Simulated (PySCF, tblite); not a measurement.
# C2H8N2O2Si, an adsorbate on a surface model (Si site with back bonds C, C, O): infrared bands, interaction energy, NMR shifts and core binding energies, part 4 of 4

tblite 0.8.0 and PySCF 2.14.0. Atoms count from 0, parts from 1.

## (9) Interaction energy: minimum 2 of the search, PBE0-D3(BJ)/def2-SVPD

Job settings and geometry (Å):

```
{"job": {"kind": "inter", "xc": "PBE0", "basis": "def2-SVPD", "disp": "d3bj"}, "charge": 0, "multiplicity": 1, "parts": [{"atoms": "0-11", "charge": 0, "multiplicity": 1}, {"atoms": "12-14", "charge": 0, "multiplicity": 1}]}
Si    -0.320870     0.185768     0.496141
C     -0.760241    -1.010299    -0.912876
C      1.119410     1.316426     0.016749
O      0.219877    -0.606010     1.818364
H     -1.522506     0.959390     0.856075
H     -1.052714    -0.471652    -1.807743
H      0.082381    -1.643953    -1.175892
H     -1.586489    -1.662598    -0.643944
H      1.399200     1.959174     0.844959
H      0.855509     1.951590    -0.822746
H      1.996570     0.740309    -0.263204
H     -0.256130    -1.344086     2.193977
N     -1.677861    -0.812247     4.001562
N     -1.568457     0.230848     4.352585
O     -1.463139     1.311519     4.725475
```

With the program's defaults for keys left out, this is: PBE0-D3(BJ)/def2-SVPD interaction energy, counterpoise and uncorrected, gas phase.

Output:

```text
part 1, own basis, geometry of the cluster
coarse grid: 9848 points
cycle   1  E = -445.1280629409  dE =  1.434e-01  |g| = 7.444e-01  |ddm| = 3.963e+00
cycle   2  E = -444.9929377427  dE =  1.351e-01  |g| = 1.110e+00  |ddm| = 1.602e+00
cycle   3  E = -445.2402169819  dE = -2.473e-01  |g| = 1.182e-01  |ddm| = 9.627e-01
cycle   4  E = -445.2431778207  dE = -2.961e-03  |g| = 3.079e-02  |ddm| = 1.450e-01
cycle   5  E = -445.2434208306  dE = -2.430e-04  |g| = 3.717e-03  |ddm| = 3.980e-02
cycle   6  E = -445.2434249229  dE = -4.092e-06  |g| = 7.077e-04  |ddm| = 7.459e-03
final grid: 88528 points
cycle   7  E = -445.3057254395  dE = -1.900e-05  |g| = 7.993e-03  |ddm| = 5.809e-02
cycle   8  E = -445.3057139397  dE =  1.150e-05  |g| = 1.091e-02  |ddm| = 1.758e-02
cycle   9  E = -445.3057401731  dE = -2.623e-05  |g| = 1.074e-03  |ddm| = 9.810e-03
cycle  10  E = -445.3057404122  dE = -2.390e-07  |g| = 6.479e-05  |ddm| = 9.815e-04
cycle  11  E = -445.3057404133  dE = -1.162e-09  |g| = 2.011e-05  |ddm| = 1.582e-04
cycle  12  E = -445.3057404135  dE = -1.314e-10  |g| = 4.262e-06  |ddm| = 4.400e-05
converged SCF energy = -445.3057404135

part 2, own basis, geometry of the cluster
coarse grid: 3216 points
cycle   1  E = -184.2204912947  dE =  8.175e-01  |g| = 7.002e-01  |ddm| = 2.526e+00
cycle   2  E = -184.0222969641  dE =  1.982e-01  |g| = 1.288e+00  |ddm| = 1.257e+00
cycle   3  E = -184.2956508880  dE = -2.734e-01  |g| = 2.657e-01  |ddm| = 8.327e-01
cycle   4  E = -184.3089575018  dE = -1.331e-02  |g| = 7.906e-02  |ddm| = 2.225e-01
cycle   5  E = -184.3102055123  dE = -1.248e-03  |g| = 4.850e-03  |ddm| = 5.148e-02
cycle   6  E = -184.3102092624  dE = -3.750e-06  |g| = 1.534e-03  |ddm| = 6.867e-03
final grid: 33192 points
cycle   7  E = -184.3332527568  dE =  2.462e-05  |g| = 1.338e-02  |ddm| = 4.266e-02
cycle   8  E = -184.3330161179  dE =  2.366e-04  |g| = 3.664e-02  |ddm| = 3.206e-02
cycle   9  E = -184.3332864165  dE = -2.703e-04  |g| = 3.022e-03  |ddm| = 2.414e-02
cycle  10  E = -184.3332880990  dE = -1.682e-06  |g| = 1.832e-04  |ddm| = 1.874e-03
cycle  11  E = -184.3332881056  dE = -6.572e-09  |g| = 3.474e-05  |ddm| = 2.070e-04
cycle  12  E = -184.3332881059  dE = -2.919e-10  |g| = 6.409e-06  |ddm| = 4.871e-05
converged SCF energy = -184.3332881059

part 1, own basis, relaxed alone: E = -445.3056788103 (as before)

part 2, own basis, relaxed alone: E = -184.3335270884 (as before)

cluster
final grid: 121720 points
cycle   1  E = -629.6417138523  dE = -2.619e-03  |g| = 4.547e-02  |ddm| = 1.260e+00
cycle   2  E = -629.6387834883  dE =  2.930e-03  |g| = 1.282e-01  |ddm| = 1.340e-01
cycle   3  E = -629.6421514349  dE = -3.368e-03  |g| = 7.051e-03  |ddm| = 8.910e-02
cycle   4  E = -629.6421594932  dE = -8.058e-06  |g| = 2.832e-03  |ddm| = 7.672e-03
cycle   5  E = -629.6421609384  dE = -1.445e-06  |g| = 5.062e-04  |ddm| = 3.048e-03
cycle   6  E = -629.6421609849  dE = -4.644e-08  |g| = 2.048e-04  |ddm| = 7.493e-04
cycle   7  E = -629.6421609928  dE = -7.895e-09  |g| = 6.253e-05  |ddm| = 2.145e-04
cycle   8  E = -629.6421609935  dE = -7.543e-10  |g| = 1.339e-05  |ddm| = 6.255e-05
converged SCF energy = -629.6421609935

part 1 in the basis of the cluster
final grid: 121720 points
cycle   1  E = -445.3061814024  dE = -4.393e-04  |g| = 1.279e-03  |ddm| = 6.655e-01
cycle   2  E = -445.3061821739  dE = -7.715e-07  |g| = 2.680e-04  |ddm| = 2.662e-02
cycle   3  E = -445.3061821852  dE = -1.132e-08  |g| = 1.852e-04  |ddm| = 1.764e-03
cycle   4  E = -445.3061821946  dE = -9.388e-09  |g| = 2.851e-05  |ddm| = 3.009e-04
cycle   5  E = -445.3061821948  dE = -2.011e-10  |g| = 6.628e-06  |ddm| = 4.243e-05
converged SCF energy = -445.3061821948

part 2 in the basis of the cluster
final grid: 121720 points
cycle   1  E = -184.3346021371  dE = -1.314e-03  |g| = 3.690e-03  |ddm| = 9.607e-01
cycle   2  E = -184.3346084279  dE = -6.291e-06  |g| = 2.381e-03  |ddm| = 5.489e-02
cycle   3  E = -184.3346088222  dE = -3.943e-07  |g| = 1.885e-03  |ddm| = 4.799e-03
cycle   4  E = -184.3346093130  dE = -4.908e-07  |g| = 8.712e-04  |ddm| = 2.064e-03
cycle   5  E = -184.3346094596  dE = -1.467e-07  |g| = 2.741e-04  |ddm| = 8.101e-04
cycle   6  E = -184.3346094744  dE = -1.483e-08  |g| = 1.092e-05  |ddm| = 2.194e-04
cycle   7  E = -184.3346094745  dE = -2.777e-11  |g| = 1.912e-06  |ddm| = 1.991e-05
converged SCF energy = -184.3346094745

Interaction energy (kcal/mol)
  counterpoise       -1.991
  uncorrected        -3.096
  dispersion part    -1.131
  deformation         0.110
  binding            -1.880

Decomposition of the uncorrected value (kcal/mol)
  electrostatic      -3.221
  Pauli               3.180
  orbital            -1.924
  dispersion         -1.131

Charge of each part in the cluster: -0.002 0.002
```

Run time: 34 s. Hardware: 1 thread of Intel Xeon 6975P-C, shared host; peak memory 0.64 GiB.

In short: -1.99 kcal/mol with counterpoise, basis-set superposition error 1.11.

## (10) Nuclear shieldings: minimum 2 of the search, PBE0/pcSseg-1

Same as in step 9 but for these lines:

```diff
@@ -1,2 +1,2 @@
-{"job": {"kind": "inter", "xc": "PBE0", "basis": "def2-SVPD", "disp": "d3bj"}, "charge": 0, "multiplicity": 1, "parts": [{"atoms": "0-11", "charge": 0, "multiplicity": 1}, {"atoms": "12-14", "charge": 0, "multiplicity": 1}]}
+{"job": {"kind": "nmr", "xc": "PBE0", "basis": "pcSseg-1", "pop": false}, "charge": 0, "multiplicity": 1, "parts": [{"atoms": "0-11", "charge": 0, "multiplicity": 1}, {"atoms": "12-14", "charge": 0, "multiplicity": 1}]}
 Si    -0.320870     0.185768     0.496141
```

Method: GIAO PBE0/pcSseg-1 NMR shielding, non-relativistic, gas phase.

Output:

```text
coarse grid: 13056 points
cycle   1  E = -629.6532014112  dE =  1.022e+00  |g| = 1.068e+00  |ddm| = 3.458e+00
cycle   2  E = -629.2969320640  dE =  3.563e-01  |g| = 1.791e+00  |ddm| = 1.901e+00
cycle   3  E = -629.8351882032  dE = -5.383e-01  |g| = 3.871e-01  |ddm| = 1.310e+00
cycle   4  E = -629.8614181893  dE = -2.623e-02  |g| = 1.487e-01  |ddm| = 2.914e-01
cycle   5  E = -629.8653530104  dE = -3.935e-03  |g| = 4.112e-02  |ddm| = 9.438e-02
cycle   6  E = -629.8657135159  dE = -3.605e-04  |g| = 5.963e-03  |ddm| = 2.888e-02
cycle   7  E = -629.8657190369  dE = -5.521e-06  |g| = 2.940e-03  |ddm| = 5.726e-03
final grid: 121720 points
cycle   8  E = -629.9217625996  dE =  2.804e-06  |g| = 1.567e-02  |ddm| = 2.212e-02
cycle   9  E = -629.9215376099  dE =  2.250e-04  |g| = 3.763e-02  |ddm| = 2.965e-02
cycle  10  E = -629.9218005164  dE = -2.629e-04  |g| = 6.140e-03  |ddm| = 2.304e-02
cycle  11  E = -629.9218080602  dE = -7.544e-06  |g| = 6.023e-04  |ddm| = 3.284e-03
cycle  12  E = -629.9218081229  dE = -6.270e-08  |g| = 1.649e-04  |ddm| = 4.407e-04
cycle  13  E = -629.9218081291  dE = -6.261e-09  |g| = 3.055e-05  |ddm| = 1.397e-04
cycle  14  E = -629.9218081293  dE = -1.331e-10  |g| = 1.542e-05  |ddm| = 3.058e-05
converged SCF energy = -629.9218081293

GIAO shielding tensors (ppm)
atom      isotropic    diamagn.    paramagn.     s11        s22        s33       span
  0 Si     350.944     881.900    -530.955    303.132    359.400    390.301     87.169
  1 C      185.250     257.085     -71.834    175.324    186.515    193.912     18.588
  2 C      187.117     256.404     -69.287    177.407    189.838    194.106     16.699
  3 O      294.178     392.431     -98.253    259.727    299.936    322.871     63.144
  4 H       26.359      33.018      -6.659     22.979     25.416     30.681      7.702
  5 H       31.844      32.701      -0.857     27.660     29.106     38.764     11.104
  6 H       31.498      33.082      -1.584     27.682     29.101     37.709     10.027
  7 H       31.494      32.070      -0.576     27.321     29.066     38.096     10.775
  8 H       31.223      31.867      -0.645     26.746     28.852     38.069     11.323
  9 H       31.950      32.498      -0.548     27.756     29.029     39.065     11.309
 10 H       31.363      32.889      -1.526     27.558     28.927     37.605     10.048
 11 H       30.234      34.567      -4.333     23.069     24.792     42.840     19.772
 12 N      109.366     322.746    -213.379    -12.953     -3.399    344.451    357.404
 13 N        9.918     315.425    -305.507   -159.903   -157.795    347.452    507.355
 14 O      201.689     404.207    -202.519     94.776     98.552    411.738    316.961

== part 1 alone, relaxed ==
coarse grid: 9848 points
cycle   1  E = -445.3177255547  dE =  1.743e-01  |g| = 7.891e-01  |ddm| = 2.884e+00
cycle   2  E = -445.2020573520  dE =  1.157e-01  |g| = 1.112e+00  |ddm| = 1.535e+00
cycle   3  E = -445.4363962943  dE = -2.343e-01  |g| = 1.108e-01  |ddm| = 1.061e+00
cycle   4  E = -445.4388278681  dE = -2.432e-03  |g| = 3.032e-02  |ddm| = 1.022e-01
cycle   5  E = -445.4390519337  dE = -2.241e-04  |g| = 3.604e-03  |ddm| = 2.694e-02
cycle   6  E = -445.4390552448  dE = -3.311e-06  |g| = 5.407e-04  |ddm| = 4.630e-03
final grid: 88528 points
cycle   7  E = -445.4714786258  dE = -1.787e-05  |g| = 8.329e-03  |ddm| = 1.600e-02
cycle   8  E = -445.4714674521  dE =  1.117e-05  |g| = 1.121e-02  |ddm| = 1.406e-02
cycle   9  E = -445.4714936541  dE = -2.620e-05  |g| = 9.923e-04  |ddm| = 8.329e-03
cycle  10  E = -445.4714938385  dE = -1.845e-07  |g| = 1.102e-04  |ddm| = 7.832e-04
cycle  11  E = -445.4714938411  dE = -2.543e-09  |g| = 2.197e-05  |ddm| = 1.090e-04
cycle  12  E = -445.4714938411  dE = -7.390e-11  |g| = 4.658e-06  |ddm| = 2.484e-05
converged SCF energy = -445.4714938411

GIAO shielding tensors (ppm)
atom      isotropic    diamagn.    paramagn.     s11        s22        s33       span
  0 Si     349.923     879.108    -529.185    303.483    355.842    390.443     86.960
  1 C      185.107     255.754     -70.647    175.178    186.575    193.568     18.391
  2 C      187.190     254.650     -67.459    177.471    189.911    194.188     16.717
  3 O      305.588     387.986     -82.398    281.106    305.528    330.129     49.023
  4 H       26.432      29.543      -3.111     23.621     24.334     31.340      7.719
  5 H       31.854      31.531       0.322     27.683     29.220     38.657     10.974
  6 H       31.503      32.003      -0.500     27.702     29.229     37.577      9.875
  7 H       31.543      30.894       0.649     27.614     28.711     38.304     10.689
  8 H       31.223      29.961       1.263     26.962     28.371     38.338     11.376
  9 H       31.981      31.112       0.869     27.759     29.221     38.963     11.204
 10 H       31.391      31.529      -0.138     27.547     29.094     37.534      9.987
 11 H       30.777      31.406      -0.628     22.543     25.393     44.396     21.853

== part 2 alone, relaxed ==
coarse grid: 3216 points
cycle   1  E = -184.3318736011  dE =  8.291e-01  |g| = 7.238e-01  |ddm| = 1.899e+00
cycle   2  E = -184.1164005828  dE =  2.155e-01  |g| = 1.358e+00  |ddm| = 1.115e+00
cycle   3  E = -184.4064678252  dE = -2.901e-01  |g| = 2.908e-01  |ddm| = 7.680e-01
cycle   4  E = -184.4221805029  dE = -1.571e-02  |g| = 8.540e-02  |ddm| = 2.007e-01
cycle   5  E = -184.4235565200  dE = -1.376e-03  |g| = 4.574e-03  |ddm| = 4.468e-02
cycle   6  E = -184.4235594579  dE = -2.938e-06  |g| = 1.304e-03  |ddm| = 2.264e-03
final grid: 33192 points
cycle   7  E = -184.4473852774  dE =  2.317e-05  |g| = 1.373e-02  |ddm| = 1.411e-02
cycle   8  E = -184.4471515830  dE =  2.337e-04  |g| = 3.718e-02  |ddm| = 2.809e-02
cycle   9  E = -184.4474185061  dE = -2.669e-04  |g| = 3.182e-03  |ddm| = 2.155e-02
cycle  10  E = -184.4474203345  dE = -1.828e-06  |g| = 2.198e-04  |ddm| = 1.452e-03
cycle  11  E = -184.4474203437  dE = -9.103e-09  |g| = 3.870e-05  |ddm| = 1.568e-04
cycle  12  E = -184.4474203440  dE = -3.004e-10  |g| = 9.408e-06  |ddm| = 3.170e-05
converged SCF energy = -184.4474203440

GIAO shielding tensors (ppm)
atom      isotropic    diamagn.    paramagn.     s11        s22        s33       span
  0 N      105.994     322.057    -216.063    -13.335    -13.335    344.653    357.988
  1 N       11.709     316.988    -305.279   -159.206   -159.206    353.538    512.744
  2 O      205.602     404.230    -198.628     99.694     99.695    417.417    317.723
```

Run time: 21 s. Hardware: 1 thread of Intel Xeon 6975P-C, shared host; peak memory 0.85 GiB.

In short: δ C1 1.7, C2 -0.2, Si0 -1.8, O14 134.4, H4 5.36, H11 1.48 ppm.

## (11) Side by side

Energies in kcal/mol, with wall time:

```tsv
run	counterpoise	BSSE	electrostatic	Pauli	orbital	dispersion	time
PBE0-D3(BJ)/def2-SVPD	-2.62	1.41	-4.15	3.77	-2.10	-1.56	41 s
r2SCAN-D4/6-311++G**	-3.03	0.50	-4.08	2.27	-1.16	-0.56	67 s
minimum 2 of the search, PBE0-D3(BJ)/def2-SVPD	-1.99	1.11	-3.22	3.18	-1.92	-1.13	34 s
```

## (12) Results

This closing draws on all 4 parts.

```
                                                    quantity                                                 value
                                   binding energy (GFN2-xTB)                                        -3.20 kcal/mol
                   strongest single infrared mode (GFN2-xTB)                                             2654 cm⁻¹
    interaction energy, counterpoise (PBE0-D3(BJ)/def2-SVPD)                                        -2.62 kcal/mol
                                         superposition error                                         1.41 kcal/mol
                           binding energy (with deformation)                                        -2.53 kcal/mol
             ΔG of binding, 298 K, 1 atm (xTB thermal terms)                                         +6.8 kcal/mol
                      13C shifts against TMS (PBE0/pcSseg-1)                                         1.2, -0.2 ppm
                       1H shifts against TMS (PBE0/pcSseg-1)  5.34, 1.11, 0.78, 0.27, 0.24, 0.24, -0.05, -0.29 ppm
                     29Si shifts against TMS (PBE0/pcSseg-1)                                               1.2 ppm
                      17O shifts against H2O (PBE0/pcSseg-1)                                       132.2, 33.7 ppm
                      15N shifts against NH3 (PBE0/pcSseg-1)                                      257.7, 163.3 ppm
                             largest proton shift on binding                                         H8, +0.28 ppm
                           Si2p binding energies, SCAN/pcX-2                                         Si0 107.07 eV
C1s binding energies, SCAN/pcX-2 (standing for 1 of 2 atoms)                                          C1 290.10 eV
O1s binding energies, SCAN/pcX-2 (standing for 1 of 2 atoms)                                          O3 538.43 eV
 range of the interaction energy over the runs of this table                               -3.03 to -1.99 kcal/mol
                                                        runs     9, of which 1 failed and 0 ended on unsound input
```

What this shows: In the structure that the search hands on, at its xTB geometry, the leading contact, judged by the atoms' radii, is O3···N13 (inside the van der Waals sum, 2.85 Å). No mode is imaginary at GFN2-xTB; the softest lies at 22 cm⁻¹. The attractive terms split as electrostatic 53 %, orbital 27 %, dispersion 20 %, against 3.77 kcal/mol of Pauli repulsion. The terms sum to the uncorrected energy, so the orbital term holds the superposition error. The superposition error is 54 % of the corrected value, so this basis is small for the task. With harmonic xTB thermal terms the free energy of binding in the gas phase is about +6.8 kcal/mol; soft modes make that rough. The geometry is that of tight binding, not a minimum at this level, so the binding values are rough. A part with a negative deformation was relaxed at another level. On binding (GIAO PBE0/pcSseg-1 NMR shielding, non-relativistic, gas phase), H8 moves most among the protons, 0.28 ppm downfield. The interaction energy runs from -3.03 (r2SCAN-D4/6-311++G**) to -1.99 kcal/mol (minimum 2 of the search, PBE0-D3(BJ)/def2-SVPD). A capped cluster stands for the solid here, so long-range fields and strain are missing, and bands or shifts of the capping hydrogens have no counterpart in it.
